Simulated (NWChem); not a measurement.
System: acetate (C₂H₃O₂ anion); SMILES CC(=O)[O-]

Computed with NWChem. Pople sets run with spherical d functions. Sets without diffuse functions describe the anion's extra electron poorly. Geometry: optimised at B3LYP/def2-SVPD. The highest occupied level is positive in some or all of these runs, so the extra electron may be held by the finite basis. Level r2SCAN/6-31G*: energy and gradient on several grids; changes count from the extra-fine grid, which is no exact limit either.

Problem. Which is the coarsest grid (xfine; medium; fine; xcoarse; coarse) from which on the energy stays within 50 μHa and each gradient component within 100 μHa/bohr of xfine?

Solution. fine.
```
grid     size of the energy change (μHa)  largest change of a gradient component (μHa/bohr)  time, medium = 1 (rough)
-------  -------------------------------  -------------------------------------------------  ------------------------
xcoarse                             6000                                               5000                   about 1
coarse                               600                                                200                   about 1
medium                                90                                                 60                   about 1
fine                                  10                                               < 30                   about 1
xfine                               < 10                                               < 30                         4
```
